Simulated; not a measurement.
# Li: from a guess to a relaxed structure, part 3 of 3

Where does this trial cell of Li go when cell and atoms are let free?

DFT PBE, scalar-relativistic, plane waves, PAW. Earlier steps stand in the parts before.

## 4. Full relaxation

The end of the coarse run is the new start.

input.yaml reads:

```yaml
crystal:
  lattice:
    - [2.8552943088, 0.0, 0.0]
    - [0.0, 2.8552943088, 0.0]
    - [0.0, 0.0, 23.8]
  atoms:
    - { symbol: Li, position: [0.5, 0.5, 0.2941176471] }
  periodic: [true, true, false]
basis:
  ecutwfc: 420
kpoints:
  mp_grid: { grid: [20, 20, 1] }
hamiltonian:
  xc: pbe
scf:
  occupations: { method: gaussian, width: 0.1 }
output:
  forces: true
  stress: true
  eigenvalues: true
relax:
  adjacent_minimum: "off"
  f_tol: 0.01
  max_steps: 80
  cell: { stress_2d_tol: 0.02 }
```

Launch:

```
$ dft run input.yaml --threads 1 --pin off --max-ram 2048MiB --backend cpu --events-out ev --progress --plain --runs-dir out
```

The program printed, cut to the lines that bear on the results:

```text
Warning: RAYON_NUM_THREADS=1 ignored (pool sized by the plan → 1); use --threads N
[...]
Pseudopotentials: kind: paw
Pseudopotential: Li, paw, valence charge 3, recommended cutoff 420 eV (normal), Li.paw
Functional definition: PBE
[...]
Crystal: 1 atoms, lattice volume = 194.034 Å³
Basis set: ecut = 420 eV, 3811 PW (Γ), exchange–correlation on 40×40×320 points (8 copies of the dense FFT grid, shifted against one another)
[...]
  ° read free of the cell's end (the report's vacuum.weakly_bound_levels)
--- Relaxed structure (3 steps of the walk, 3 accepted, 1 SCFs on fresh bases) ---
  F+E_penalty+E_count = -204.12620559 eV   max|allowed force component| = 0.000e0 eV/Å   (the final SCF, on the basis selected at the relaxed cell)
  cell:  # Å, volume = 198.9970 Å³
    - [2.891577349319784, -4.7493604443582644e-35, 0.0]
    - [-4.7493604443582644e-35, 2.891577349319784, 0.0]
    - [0.0, 0.0, 23.8]
  atoms:
    - { symbol: Li, position: [0.5, 0.5, 0.2941176471] }
```

Wall time 23 s (1 thread of Arm Neoverse V1, shared host); peak memory 0.41 GiB.

The steps of the relaxation:

| step | energy from step 1 (eV/cell) | largest force component (eV/Å) | area (Å²) |
| --- | --- | --- | --- |
| 1 | 0.0000 | 0.0000 | 8.153 |
| 2 | -0.0003 | 0.0000 | 8.185 |
| 3 | -0.0010 | 0.0000 | 8.361 |
| 4 | -0.0010 | 0.0000 | 8.361 |

Step 1 is the start. The plane-wave basis is chosen anew at step 4, where the geometry repeats and the energy can jump.

|  | before | after |
| --- | --- | --- |
| a (Å) | 2.855 | 2.892 |
| b (Å) | 2.855 | 2.892 |
| γ (°) | 90.0 | 90.0 |
| area (Å²/atom) | 8.15 | 8.36 |
| thickness between outermost nuclei (Å) | 0.00 | 0.00 |
| shortest distance (Å) | 2.855 | 2.892 |
| layer group | p4/mmm (No. 61) | p4/mmm (No. 61) |

## 5. What came out

This closing draws on all 3 parts. Changes of volume or cell count from the first structure of part 1.

| quantity | value |
| --- | --- |
| symmetry at the end (tolerance 0.05 Å) | layer group p4/mmm (No. 61) |
| relaxed cell | a = 2.892 Å, b = 2.892 Å, γ = 90.0° |
| area | 8.36 Å²/atom |
| thickness between outermost nuclei | 0.00 Å |
| energy over the standard state | +0.56 eV/atom |
| gap on the mesh | none (metal) |

What this shows: The layer group p4/mmm (No. 61) is kept, and the area per atom grows by 56.4 % from the first guess. It lies above the element's standard state, so it is metastable at best. No finished test with a distortion of lower symmetry is shown, so the end may be a saddle point. 
